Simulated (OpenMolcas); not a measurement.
**SnSiH5O (SMILES [SiH3][O][SnH2]): a chain of runs**

Wanted: a series of 8 runs (ROHF/ANO-R0, CASSCF(3,3)/ANO-R1, CASPT2[IPEA 0](3,3)/ANO-R1, CASPT2[IPEA 0.5](3,3)/ANO-R1, CASPT2(3,3)/ANO-R1) of H5OSiSn. 

The calculation is run with OpenMolcas 26.06.

## Step 1: Starting point

SnSiH5O: 8 atoms, total charge 0, spin state doublet. SMILES: `[SiH3][O][SnH2]`. The coordinates come from a PBE0-D4/def2-TZVP relaxation. This is one conformer, not always the lowest.

Bond lengths: Si1–O2 1.631 Å, O2–Sn3 1.970 Å, Si1–H4 1.493 Å, Si1–H5 1.487 Å, Si1–H6 1.489 Å, Sn3–H7 1.723 Å, Sn3–H8 1.730 Å. Angles: Si1–O2–Sn3 136.4°, O2–Si1–H4 111.2°, O2–Si1–H5 109.2°, O2–Si1–H6 111.0°, O2–Sn3–H7 102.4°, O2–Sn3–H8 105.0°, H4–Si1–H5 108.7°, H4–Si1–H6 107.9°, H5–Si1–H6 108.8°, H7–Sn3–H8 112.5°.

## Step 2: The energy at ROHF/ANO-R0 (sfX2C) (run 1)

Input file coord.xyz:

```xyz
8

Si    -0.737900     1.075100    -0.480800
O      0.586900     0.306200     0.078800
Sn     0.956500    -1.332100     1.108000
H     -1.877900     0.127700    -0.658800
H     -0.424600     1.696400    -1.794600
H     -1.173500     2.142300     0.461900
H      2.665400    -1.489100     0.950500
H      0.097400    -2.583700     0.279200
```

Input file step1.inp:

```
&GATEWAY
COORD=coord.xyz
BASIS=ANO-R0
GROUP=NoSym
&SEWARD
&SCF
UHF
SPIN=2
PRORBITALS=1 2
&RASSCF
FILEORB=$Project.UnaOrb
SPIN=2
NACTEL=1 0 0
INACTIVE=38
RAS2=1
OUTORBITALS=Canonical
ORBLISTING=Nothing
```

Run with:

```console
$ export MOLCAS_MEM=1860
$ pymolcas step1.inp > step1.log
```

Output:

```text
--- Start Module: gateway ---
[...]
--- Stop Module: gateway /rc=_RC_ALL_IS_WELL_ ---
[...]
      Basis functions           46
[...]
--- Start Module: scf ---
[...]
       Convergence after  16 Iterations
[...]
::    Total SCF energy                              -6540.5302954680
[...]
      Total spin, S                                     0.5059299398
[...]
--- Stop Module: scf /rc=_RC_ALL_IS_WELL_ ---
[...]
--- Start Module: rasscf ---
[...]
      Number of active orbitals                  1
[...]
      Spin quantum number                      0.5
[...]
      Active orbitals                            1
[...]
      Number of CSFs                             1
[...]
      Number of root(s) required                 1
[...]
      Convergence after 12 iterations
[...]
      printout of CI-coefficients larger than  0.05 for root  1
      energy=   -6540.529093
      conf/sym  1     Coeff  Weight
             1  u   1.00000 1.00000
      Natural orbitals and occupation numbers for root  1
      sym 1:   1.000000
      ************************************************************************************************************************
      *                                                    Final results                                                     *
[...]
::    RASSCF root number  1 Total energy:  -6540.52909345
[...]
      Total electronic charge=   77.000000
      Total            charge=   -0.000000
[...]
      Dipole Moment (debye):
      Origin of the operator (angstrom)=    0.6081   -0.7392    0.7098
                   X=  6.8988E-01               Y= -9.4342E-02               Z=  2.2939E+00           Total=  2.3972E+00
      Quadrupole Moment (debye*angstrom):
[...]
--- Stop Module: rasscf /rc=_RC_ALL_IS_WELL_ ---
[...]
```

Run time: 8.4 s. Hardware: 1 thread of AMD EPYC 7R43 (Zen 3), shared host; peak memory 0.42 GiB.

## Step 3: The vertical excitations at CASSCF(3,3)/ANO-R1 (sfX2C, RICD fitting, 4 states averaged) (run 2)

coord.xyz is that of step 2.

Input file step2.inp:

```
* H5OSiSn CASSCF
&gateway
coord=coord.xyz
basis=ANO-R0
group=NoSym
&seward
&rasscf
fileorb=$CurrDir/step1.RasOrb
alter=2
1 34 38
1 40 44
spin=2
nactel=3 0 0
inactive=37
ras2=3
ciroot=4 4 1
orblisting=Nothing
>>> COPY $Project.RunFile RUNFIL1
>>> COPY $Project.RasOrb INPORB
&gateway
coord=coord.xyz
basis=ANO-R1
group=NoSym
ricd
&seward
>>> COPY $Project.RunFile RUNFIL2
&expbas
&rasscf
fileorb=$Project.ExpOrb
spin=2
nactel=3 0 0
inactive=37
ras2=3
ciroot=4 4 1
orblisting=Nothing
orbappear=Compact
```

Run with:

```console
$ export MOLCAS_MEM=1860
$ pymolcas step2.inp > step2.log
```

Output:

```text
--- Start Module: gateway ---
[...]
      Basis functions           46
[...]
      Number of active orbitals                  3
[...]
      Spin quantum number                      0.5
[...]
      Active orbitals                            3
[...]
      Number of CSFs                             8
[...]
      Number of root(s) required                 4
[...]
      Convergence after 39 iterations
[...]
      Natural orbitals and occupation numbers for root  1
      sym 1:   1.985728   1.003271   0.011001
      Natural orbitals and occupation numbers for root  2
      sym 1:   1.122631   1.710681   0.166688
      Natural orbitals and occupation numbers for root  3
      sym 1:   1.490335   0.674153   0.835512
[...]
::    RASSCF root number  1 Total energy:  -6540.50724566
::    RASSCF root number  2 Total energy:  -6540.41153234
[...]
      Basis functions          100
[...]
--- Start Module: expbas ---
[...]
      Convergence after 32 iterations
[...]
      Natural orbitals and occupation numbers for root  1
      sym 1:   1.998264   0.999910   0.001826
      Natural orbitals and occupation numbers for root  2
      sym 1:   1.086101   1.791760   0.122138
      Natural orbitals and occupation numbers for root  3
      sym 1:   1.704442   0.416122   0.879437
      Natural orbitals and occupation numbers for root  4
      sym 1:   1.057068   0.942519   1.000413
      ************************************************************************************************************************
      *                                                    Final results                                                     *
[...]
::    RASSCF root number  1 Total energy:  -6541.19689843
::    RASSCF root number  2 Total energy:  -6541.05159538
::    RASSCF root number  3 Total energy:  -6541.01803115
::    RASSCF root number  4 Total energy:  -6540.93944973
[...]
```

It took 38 s on 1 thread of AMD EPYC 7R43 (Zen 3), shared host; peak memory 0.42 GiB.

The roots found:

```csv
excited state,energy (eV)
1,3.954
2,4.867
3,7.006
```

Runs 3 to 5 aren't shown in full; the table further down has their settings and results.

## Step 4: The vertical excitations at CASPT2[IPEA 0.5](3,3)/ANO-R1 (sfX2C, RICD fitting, ipea shift 0.5 Eh, pt2 variant RMS, real shift 0.1 Eh, 4 states averaged) (run 6)

coord.xyz is that of step 3.

Input file step6.inp:

```
>>> EXPORT MOLCAS_PRINT=2

&GATEWAY
 COORD=coord.xyz
 BASIS=ANO-R1
 GROUP=NoSym
 RICD

&SEWARD

&RASSCF
 FILEORB=$CurrDir/step2.RasOrb
 SPIN=2
 NACTEL=3 0 0
 INACTIVE=37
 RAS2=3
 CIROOT=4 4 1
 ORBLISTING=Nothing
 ORBAPPEAR=Compact
 PRWF=0.1

&CASPT2
 RMULTISTATE=all
 IPEA=0.5
 SHIFT=0.1
```

Run with:

```console
$ export MOLCAS_MEM=1860
$ pymolcas step6.inp > step6.log
```

Output:

```text
--- Start Module: gateway ---
[...]
--- Stop Module: gateway /rc=_RC_ALL_IS_WELL_ ---
[...]
      Basis functions          100
[...]
--- Start Module: rasscf ---
[...]
      Number of active orbitals                  3
[...]
      Spin quantum number                      0.5
[...]
      Active orbitals                            3
[...]
      Number of CSFs                             8
[...]
      Number of root(s) required                 4
[...]
      Convergence after  4 iterations
[...]
      printout of CI-coefficients larger than  0.10 for root  1
      energy=   -6541.196899
      conf/sym  111     Coeff  Weight
             1  2u0   0.96588 0.93292
             2  u20  -0.20783 0.04319
             3  20u  -0.13626 0.01857
[...]
      Natural orbitals and occupation numbers for root  1
      sym 1:   1.998264   0.999910   0.001826
      Natural orbitals and occupation numbers for root  2
      sym 1:   1.086105   1.791751   0.122145
      Natural orbitals and occupation numbers for root  3
      sym 1:   1.704438   0.416132   0.879429
      Natural orbitals and occupation numbers for root  4
      sym 1:   1.057062   0.942519   1.000420
      ************************************************************************************************************************
      *                                                    Final results                                                     *
[...]
::    RASSCF root number  1 Total energy:  -6541.19689923
::    RASSCF root number  2 Total energy:  -6541.05159492
[...]
      Total electronic charge=   77.000000
      Total            charge=   -0.000000
[...]
::    RMS-CASPT2 Root  1     Total energy:  -6542.00769314
::    RMS-CASPT2 Root  2     Total energy:  -6541.84614717
::    RMS-CASPT2 Root  3     Total energy:  -6541.82213526
::    RMS-CASPT2 Root  4     Total energy:  -6541.71985733
[...]
```

Run time: 24 s. Hardware: 1 thread of AMD EPYC 7R43 (Zen 3), shared host; peak memory 0.28 GiB.

The roots found:

```csv
excited state,energy (eV)
1,4.396
2,5.049
3,7.832
```

Run 7 isn't shown in full; the table further down has it.

## Step 5: Energy and forces at CASSCF(3,3)/ANO-R1 (sfX2C, RICD fitting, root 4, 4 states averaged) (run 8)

coord.xyz is that of step 4.

Input file step8.inp:

```
* H5OSiSn CASSCF
>>> EXPORT MOLCAS_PRINT=2
&gateway
coord=coord.xyz
basis=ANO-R1
group=NoSym
ricd
&seward
&rasscf
fileorb=$CurrDir/step2.RasOrb
spin=2
nactel=3 0 0
inactive=37
ras2=3
ciroot=4 4 1
rlxroot=4
orblisting=Nothing
orbappear=Compact
&alaska
```

Run with:

```console
$ export MOLCAS_MEM=1860
$ pymolcas step8.inp > step8.log
```

Output:

```text
[...]
      Basis functions          100
[...]
      Number of active orbitals                  3
[...]
      Spin quantum number                      0.5
[...]
      Active orbitals                            3
[...]
      Number of CSFs                             8
[...]
      Number of root(s) required                 4
[...]
      Convergence after  4 iterations
[...]
      printout of CI-coefficients larger than  0.05 for root  1
      energy=   -6541.196899
      conf/sym  111     Coeff  Weight
             1  2u0   0.96588 0.93292
             2  u20  -0.20783 0.04319
             3  20u  -0.13626 0.01857
             4  udu   0.06582 0.00433
[...]
      Natural orbitals and occupation numbers for root  1
      sym 1:   1.998264   0.999910   0.001826
      Natural orbitals and occupation numbers for root  2
      sym 1:   1.086105   1.791751   0.122145
      Natural orbitals and occupation numbers for root  3
      sym 1:   1.704438   0.416132   0.879429
      Natural orbitals and occupation numbers for root  4
      sym 1:   1.057062   0.942519   1.000420
      ************************************************************************************************************************
      *                                                    Final results                                                     *
[...]
::    RASSCF root number  1 Total energy:  -6541.19689923
::    RASSCF root number  2 Total energy:  -6541.05159492
::    RASSCF root number  3 Total energy:  -6541.01803075
::    RASSCF root number  4 Total energy:  -6540.93944979
[...]
      Dipole Moment (debye):
      Origin of the operator (angstrom)=    0.6081   -0.7392    0.7098
                   X= -1.7928E+00               Y=  2.3268E+00               Z= -9.1612E-01           Total=  3.0770E+00
      Quadrupole Moment (debye*angstrom):
[...]
```

Wall time 33 s (1 thread of AMD EPYC 7R43 (Zen 3), shared host); peak memory 0.28 GiB.

The roots found:

```csv
excited state,energy (eV)
1,3.954
2,4.867
3,7.006
```

## Step 6: The series

```csv
run,level,integral approximation,task,partner,energy (Eh),dipole moment (D) of the reference,wall time
1,ROHF/ANO-R0 (sfX2C),none,energy,base,-6540.529093,2.40,8.4 s
2,"CASSCF(3,3)/ANO-R1 (sfX2C, RICD fitting, 4 states averaged)",RICD,excited,base,-6541.196898,2.77,38 s
3,"CASPT2[IPEA 0](3,3)/ANO-R1 (sfX2C, RICD fitting, ipea shift 0 Eh, pt2 variant SS)",RICD,energy,rattled,-6541.850369,2.73,31 s
4,"CASSCF(3,3)/ANO-R1 (sfX2C, RICD fitting, 4 states averaged, second multiplicity 4, second roots 1)",RICD,spin-orbit,base,-6541.196899,–,30 s
5,"CASPT2[IPEA 0](3,3)/ANO-R1 (sfX2C, RICD fitting, ipea shift 0 Eh, pt2 variant XDW, 4 states averaged, weight exponent 10)",RICD,excited,base,-6542.037527,2.77,25 s
6,"CASPT2[IPEA 0.5](3,3)/ANO-R1 (sfX2C, RICD fitting, ipea shift 0.5 Eh, pt2 variant RMS, real shift 0.1 Eh, 4 states averaged)",RICD,excited,base,-6542.007693,2.77,24 s
7,"CASPT2(3,3)/ANO-R1 (sfX2C, RICD fitting, ipea shift 0.25 Eh, pt2 variant SS, 4 states averaged, sigma1 shift 0.2)",RICD,excited,base,-6542.013023,2.77,24 s
8,"CASSCF(3,3)/ANO-R1 (sfX2C, RICD fitting, root 4, 4 states averaged)",RICD,gradient,base,-6540.939450,–,33 s
```

## Step 7: Results

| quantity | value |
| --- | --- |
| run 8, CASSCF(3,3)/ANO-R1: energy of root 4 | -6540.93945 Eh |
| run 8, CASSCF(3,3)/ANO-R1: largest force on an atom | 7.364 eV/Å |
| run 8, CASSCF(3,3)/ANO-R1: lowest excitation energy within this active space | 3.95 eV |

In run 1 the basis is minimal, so the values are rough. All runs together took 3.6 min, the longest 38 s.
